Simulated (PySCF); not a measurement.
# CH10BOPSi: a tour of settings

Aim: see how CH10BOPSi (`C[SiH2]O[BH2-][PH3+]`) answers to the choice of functional, basis, grid and SCF options, and what happens with inputs that are wrong on purpose.

Programs: PySCF 2.14.0, with density-fitted response routines of our own. Each step states its level of theory. These are calculated values for one molecule, in the gas phase or a continuum, unless marked as measured. Atoms count from 0, in the outputs and in this text.

### Step 1. The starting structure

15 atoms, charge 0, multiplicity 1; geometry from: GFN2-xTB.

Bonds of the start (Å): C0–Si1 1.90, Si1–O2 1.61, O2–B3 1.44, B3–P4 1.97, C0–H5 1.09, C0–H6 1.08, C0–H7 1.09, Si1–H8 1.47, Si1–H9 1.47, B3–H10 1.19, B3–H11 1.19, P4–H12 1.38, P4–H13 1.40, P4–H14 1.38.

### Step 2. Shielding tensors: WP04/def2-TZVP in dichloromethane

The job: settings as JSON, then the geometry in Å.

```
{"job": {"kind": "nmr", "xc": "WP04", "basis": "def2-TZVP", "solvent": "dichloromethane", "pop": true}, "charge": 0, "multiplicity": 1}
C      2.123721    -0.202976     1.303710
Si     1.443676    -0.246466    -0.466871
O     -0.137221    -0.015230    -0.305686
B     -1.268101     0.071606    -1.199276
P     -2.347861     0.349618     0.425199
H      1.693930    -0.981654     1.927678
H      3.197622    -0.355087     1.284886
H      1.936711     0.749383     1.792000
H      2.038098     0.822546    -1.283808
H      1.709591    -1.547540    -1.099246
H     -1.305170     1.040221    -1.883400
H     -1.581783    -0.944091    -1.726347
H     -2.058813    -0.668163     1.304675
H     -3.676181     0.565989     0.815011
H     -1.772633     1.369835     1.147116
```

Method: GIAO WP04/def2-TZVP NMR shielding, non-relativistic, IEF-PCM dichloromethane.

Run with:

```console
$ OMP_NUM_THREADS=1 python probes_run.py task.json out
```

This one command runs all jobs of the session in turn.

The program printed:

```text
coarse grid: 12712 points
cycle   1  E = -785.3260980138  dE =  3.049e-01  |g| = 1.191e+00  |ddm| = 2.740e+00
cycle   2  E = -784.4162787811  dE =  9.098e-01  |g| = 2.350e+00  |ddm| = 3.000e+00
cycle   3  E = -785.5768957391  dE = -1.161e+00  |g| = 2.867e-01  |ddm| = 2.579e+00
cycle   4  E = -785.5896660345  dE = -1.277e-02  |g| = 1.533e-01  |ddm| = 2.462e-01
cycle   5  E = -785.5951656783  dE = -5.500e-03  |g| = 1.735e-02  |ddm| = 9.700e-02
cycle   6  E = -785.5952342947  dE = -6.862e-05  |g| = 4.693e-03  |ddm| = 1.559e-02
cycle   7  E = -785.5952401408  dE = -5.846e-06  |g| = 1.266e-03  |ddm| = 4.692e-03
final grid: 111200 points
cycle   8  E = -785.5842646924  dE = -8.274e-05  |g| = 6.371e-03  |ddm| = 5.714e-02
cycle   9  E = -785.5842613659  dE =  3.327e-06  |g| = 6.993e-03  |ddm| = 8.736e-03
cycle  10  E = -785.5842734258  dE = -1.206e-05  |g| = 7.225e-04  |ddm| = 4.931e-03
cycle  11  E = -785.5842735372  dE = -1.114e-07  |g| = 2.326e-04  |ddm| = 6.119e-04
cycle  12  E = -785.5842735505  dE = -1.337e-08  |g| = 7.938e-05  |ddm| = 2.520e-04
cycle  13  E = -785.5842735518  dE = -1.218e-09  |g| = 3.694e-05  |ddm| = 6.721e-05
cycle  14  E = -785.5842735520  dE = -2.381e-10  |g| = 4.896e-06  |ddm| = 2.120e-05
converged SCF energy = -785.5842735520

GIAO shielding tensors (ppm)
atom      isotropic    diamagn.    paramagn.     s11        s22        s33       span
  0 C      181.366     245.507     -64.141    171.885    182.694    189.519     17.634
  1 Si     354.049     879.766    -525.717    303.343    347.181    411.623    108.280
  2 O      287.110     385.396     -98.286    226.166    291.394    343.770    117.604
  3 B      112.878     189.865     -76.987    101.145    102.499    134.989     33.844
  4 P      421.904     969.488    -547.584    387.881    397.404    480.425     92.544
  5 H       32.058      31.212       0.846     28.768     30.455     36.951      8.183
  6 H       32.593      29.195       3.398     29.155     29.312     39.314     10.159
  7 H       32.056      31.223       0.834     28.769     30.448     36.952      8.183
  8 H       27.803      32.310      -4.507     24.534     26.379     32.497      7.963
  9 H       27.805      32.298      -4.493     24.533     26.381     32.500      7.968
 10 H       29.376      30.862      -1.486     26.725     28.822     32.581      5.856
 11 H       29.374      30.850      -1.476     26.725     28.822     32.576      5.852
 12 H       28.909      31.518      -2.610     25.281     28.044     33.402      8.121
 13 H       27.942      28.068      -0.126     23.943     23.996     35.889     11.945
 14 H       28.913      31.540      -2.628     25.277     28.055     33.405      8.128
```

Run time: 27 s. Hardware: 1 thread of Arm Neoverse V2, shared host; peak memory 0.97 GiB.

No reference compound was run at this level, so shieldings alone are listed. Atoms listed in one row are averaged.

| atoms | environment | σ (ppm) |
| --- | --- | --- |
| C0 | methyl carbon bonded to Si | 181.4 |
| H8, H9 | hydrogen on a silicon bonded to C, O | 27.80 |
| H12, H13, H14 | hydrogen on a phosphorus bonded to B | 28.59 |
| H10, H11 | hydrogen on a boron bonded to O, P | 29.38 |
| H5, H6, H7 | hydrogen on a methyl carbon bonded to Si | 32.24 |
| Si1 | silicon bonded to C, O, 2 H | 354.0 |
| O2 | oxygen bonded to B, Si | 287.1 |
| B3 | boron bonded to O, P, 2 H | 112.9 |
| P4 | phosphorus bonded to B, 3 H | 421.9 |

The run also stored atomic charges by several schemes (e):

| atoms | Mulliken | IAO | Hirshfeld | ESP fit |
| --- | --- | --- | --- | --- |
| C0 | -0.43 | -0.77 | -0.20 | -0.73 |
| Si1 | 0.50 | 1.16 | 0.44 | 0.76 |
| O2 | -0.43 | -0.80 | -0.30 | -0.33 |
| B3 | 0.23 | -0.14 | 0.01 | 0.05 |
| P4 | 0.16 | 0.60 | 0.33 | 0.36 |

Mayer bond orders: C0–Si1 0.99, Si1–O2 1.17, O2–B3 0.81, B3–P4 0.71.

### Step 3. TDDFT and polarisability: wB97X/pcseg-1

Settings changed since step 2:

```diff
@@ -1,2 +1,2 @@
-{"job": {"kind": "nmr", "xc": "WP04", "basis": "def2-TZVP", "solvent": "dichloromethane", "pop": true}, "charge": 0, "multiplicity": 1}
+{"job": {"kind": "uv", "xc": "wB97X", "basis": "pcseg-1", "nstates": 6, "ntriplets": 0, "tda": true}, "charge": 0, "multiplicity": 1}
 C      2.123721    -0.202976     1.303710
```

Method: TDA wB97X/pcseg-1, vertical, gas phase, core orbitals frozen in the response.

The program printed:

```text
coarse grid: 12712 points
cycle   1  E = -774.8208282383  dE =  4.894e-01  |g| = 7.034e-01  |ddm| = 3.532e+00
cycle   2  E = -774.7991506269  dE =  2.168e-02  |g| = 8.445e-01  |ddm| = 1.459e+00
cycle   3  E = -774.9304003506  dE = -1.312e-01  |g| = 5.381e-02  |ddm| = 8.395e-01
cycle   4  E = -774.9312828995  dE = -8.825e-04  |g| = 2.143e-02  |ddm| = 1.020e-01
cycle   5  E = -774.9314187152  dE = -1.358e-04  |g| = 4.174e-03  |ddm| = 3.134e-02
cycle   6  E = -774.9314255164  dE = -6.801e-06  |g| = 1.112e-03  |ddm| = 1.014e-02
final grid: 111200 points
cycle   7  E = -774.9766179447  dE = -5.419e-05  |g| = 4.047e-03  |ddm| = 2.246e-02
cycle   8  E = -774.9766210251  dE = -3.080e-06  |g| = 2.830e-03  |ddm| = 7.521e-03
cycle   9  E = -774.9766226030  dE = -1.578e-06  |g| = 7.500e-04  |ddm| = 2.646e-03
cycle  10  E = -774.9766227309  dE = -1.278e-07  |g| = 2.791e-04  |ddm| = 1.195e-03
cycle  11  E = -774.9766227562  dE = -2.533e-08  |g| = 5.244e-05  |ddm| = 4.847e-04
cycle  12  E = -774.9766227577  dE = -1.494e-09  |g| = 1.748e-05  |ddm| = 1.650e-04
cycle  13  E = -774.9766227579  dE = -2.010e-10  |g| = 3.752e-06  |ddm| = 7.991e-05
converged SCF energy = -774.9766227579

Static polarisability (au): isotropic 74.255, principal 64.487 72.997 85.281

Singlet excitations
state   eV       nm        f      main configurations
  1   7.2817    170.3   0.00997   H->L+2 0.39, H->L 0.36, H->L+3 0.10
  2   7.3846    167.9   0.00005   H->L+3 0.40, H->L 0.33, H->L+2 0.10
  3   7.7022    161.0   0.02105   H->L+1 0.65, H->L 0.14, H-1->L 0.09
  4   7.8234    158.5   0.01792   H-1->L+1 0.61, H-1->L 0.14, H-2->L+1 0.12
  5   7.8974    157.0   0.11858   H-1->L 0.50, H-1->L+1 0.11, H-1->L+2 0.09
  6   8.0188    154.6   0.00913   H->L+2 0.38, H->L+3 0.33, H->L 0.08
```

It took 15 s on 1 thread of Arm Neoverse V2, shared host; peak memory 0.62 GiB.

Frontier orbitals and where they lie:

| orbital | eV | atoms |
| --- | --- | --- |
| HOMO−3 | -11.41 | Si1 25 %, H9 19 %, H8 19 % |
| HOMO−2 | -11.22 | C0 34 %, Si1 20 %, P4 16 % |
| HOMO−1 | -10.24 | O2 35 %, P4 16 %, C0 10 % |
| HOMO | -9.72 | O2 42 %, B3 15 %, H11 13 % |
| LUMO | 2.56 | P4 45 %, H12 25 %, B3 9 % |
| LUMO+1 | 2.56 | P4 52 %, H14 29 %, H12 7 % |
| LUMO+2 | 2.84 | P4 31 %, B3 23 %, H13 12 % |

With each of the 6 states as a Gaussian band of 0.4 eV half-width at 1/e, the curve within the window shown has maxima at 158 nm (ε 6,600) L/(mol cm). Beyond the last state computed it falls off for lack of states. The curve at chosen wavelengths:

(nm, ε (L/mol/cm)): (149, 2029), (150, 2670), (152, 4110), (153, 4825), (155, 5995), (156, 6365), (158, 6556), (159, 6379), (161, 5596), (162, 5063), (163, 4488), (165, 3343), (166, 2823), (168, 1954), (169, 1611), (171, 1086), (172, 892), (173, 733), (175, 496), (176, 407), (178, 272), (179, 220), (181, 141), (182, 111), (184, 67), (185, 51)

Leading natural transition orbitals of singlet state 5: the hole lies on O2 35 %; P4 19 %; B3 9 %; the particle on P4 21 %; H12, H14 about 15 % each; H13 11 %.

Leading natural transition orbitals of singlet state 1: the hole lies on O2 37 %; H10, H11 about 23 % each; B3 8 %; the particle on B3 22 %; H13 20 %; P4 19 %.

Ground-state properties from the same run:

| property | computed |
| --- | --- |
| dipole moment (D) | 3.62 |
| polarisability (Å³) | 11.00 |
| HOMO–LUMO gap (eV) | 12.29 |
| −ε(HOMO) (eV) | 9.72 |

Orbitals, density, ELF and potential are computed afterwards from the orbital file.

Frontier orbitals at wB97X/pcseg-1, with the share of their density that lies nearest to each atom:

| orbital | energy (eV) | lies on |
| --- | --- | --- |
| HOMO | -9.72 | O2 41 %; H10, H11 about 18 % each; H8, H9 about 7 % each |
| LUMO | 2.56 | P4 24 %; H12, H13 about 20 % each; H14 11 % |

ELF in a plane through or near 7 of the atoms.

Values, 10 rows by 14 columns:
```
0.00 0.00 0.00 0.00 0.00 0.00 0.00 0.00 0.00 0.00 0.00 0.00 0.00 0.00
0.00 0.00 0.00 0.00 0.00 0.00 0.00 0.00 0.00 0.00 0.00 0.00 0.00 0.00
0.00 0.00 0.00 0.03 0.08 0.06 0.00 0.00 0.02 0.07 0.10 0.48 0.02 0.00
0.00 0.00 0.40 0.64 0.53 0.56 0.02 0.01 0.22 0.43 0.90 1.00 0.60 0.00
0.00 0.00 0.98 1.00 0.25 0.71 0.07 0.66 0.12 0.77 0.45 0.98 0.32 0.00
0.00 0.00 0.61 0.72 0.71 0.31 0.53 0.30 0.42 0.94 0.84 0.22 0.00 0.00
0.00 0.00 0.00 0.01 0.12 0.58 0.23 0.75 0.16 0.19 0.11 0.01 0.00 0.00
0.00 0.00 0.00 0.01 0.15 0.42 0.12 0.06 0.34 0.43 0.06 0.00 0.00 0.00
0.00 0.00 0.00 0.00 0.01 0.03 0.01 0.00 0.05 0.05 0.01 0.00 0.00 0.00
0.00 0.00 0.00 0.00 0.00 0.00 0.00 0.00 0.00 0.00 0.00 0.00 0.00 0.00
```
The map spans 12.3 Å across and 8.6 Å up, centred on the molecule. Atoms in the plane (x, y in Å): C0 (-2.3, 0.8), Si1 (-1.3, -0.8), O2 (0.2, -0.4), B3 (1.5, -1.1), P4 (2.3, 0.7), H6 (-3.4, 0.6), H13 (3.6, 1.3).

On the surface of density 0.002 e/bohr³ the electrostatic potential runs from -0.97 to 1.47 V.

### Step 4. Shielding tensors: CAM-B3LYP/cc-pVDZ in acetonitrile

Settings changed since step 3:

```diff
@@ -1,2 +1,2 @@
-{"job": {"kind": "uv", "xc": "wB97X", "basis": "pcseg-1", "nstates": 6, "ntriplets": 0, "tda": true}, "charge": 0, "multiplicity": 1}
+{"job": {"kind": "nmr", "xc": "CAM-B3LYP", "basis": "cc-pVDZ", "solvent": "acetonitrile", "pop": false, "scf": {"guess": "huckel"}}, "charge": 0, "multiplicity": 1}
 C      2.123721    -0.202976     1.303710
```

Method: GIAO CAM-B3LYP/cc-pVDZ NMR shielding, non-relativistic, IEF-PCM acetonitrile.

The program printed:

```text
final grid: 111200 points
cycle   1  E = -774.1352474664  dE = -1.137e+00  |g| = 1.989e+00  |ddm| = 9.099e+00
cycle   2  E = -774.1251695952  dE =  1.008e-02  |g| = 2.038e+00  |ddm| = 6.840e+00
cycle   3  E = -774.9989233030  dE = -8.738e-01  |g| = 2.372e-01  |ddm| = 3.057e+00
cycle   4  E = -775.0092150618  dE = -1.029e-02  |g| = 1.021e-01  |ddm| = 5.912e-01
cycle   5  E = -775.0114593565  dE = -2.244e-03  |g| = 1.622e-02  |ddm| = 1.833e-01
cycle   6  E = -775.0115359230  dE = -7.657e-05  |g| = 3.065e-03  |ddm| = 4.431e-02
cycle   7  E = -775.0115398634  dE = -3.940e-06  |g| = 9.276e-04  |ddm| = 1.064e-02
cycle   8  E = -775.0115402210  dE = -3.576e-07  |g| = 1.708e-04  |ddm| = 3.538e-03
cycle   9  E = -775.0115402419  dE = -2.096e-08  |g| = 4.139e-05  |ddm| = 9.126e-04
cycle  10  E = -775.0115402428  dE = -8.845e-10  |g| = 1.011e-05  |ddm| = 1.845e-04
converged SCF energy = -775.0115402428

GIAO shielding tensors (ppm)
atom      isotropic    diamagn.    paramagn.     s11        s22        s33       span
  0 C      198.972     243.190     -44.218    188.071    200.910    207.936     19.865
  1 Si     444.788     884.374    -439.586    393.895    435.100    505.371    111.476
  2 O      312.950     381.894     -68.944    234.503    335.347    369.000    134.497
  3 B      126.413     195.484     -69.072    113.991    115.005    150.243     36.252
  4 P      551.365     966.749    -415.383    524.612    528.051    601.433     76.821
  5 H       31.341      30.481       0.859     27.569     29.392     37.061      9.491
  6 H       31.991      27.694       4.296     28.146     28.264     39.563     11.417
  7 H       31.339      30.495       0.844     27.571     29.383     37.061      9.490
  8 H       26.954      31.305      -4.351     23.245     25.419     32.199      8.954
  9 H       26.956      31.294      -4.338     23.244     25.421     32.203      8.958
 10 H       28.568      31.657      -3.089     25.544     27.986     32.173      6.629
 11 H       28.566      31.640      -3.074     25.545     27.986     32.168      6.623
 12 H       28.425      30.511      -2.086     24.188     27.103     33.983      9.795
 13 H       27.554      27.357       0.197     23.092     23.120     36.449     13.358
 14 H       28.429      30.531      -2.102     24.184     27.115     33.989      9.805
```

It took 15 s on 1 thread of Arm Neoverse V2, shared host; peak memory 0.88 GiB.

This run: σ C0 199.0, Si1 444.8, O2 312.9, B3 126.4, H8 26.96, H12 28.14 ppm (means over like atoms).

(Continued in part 2 of 2.)
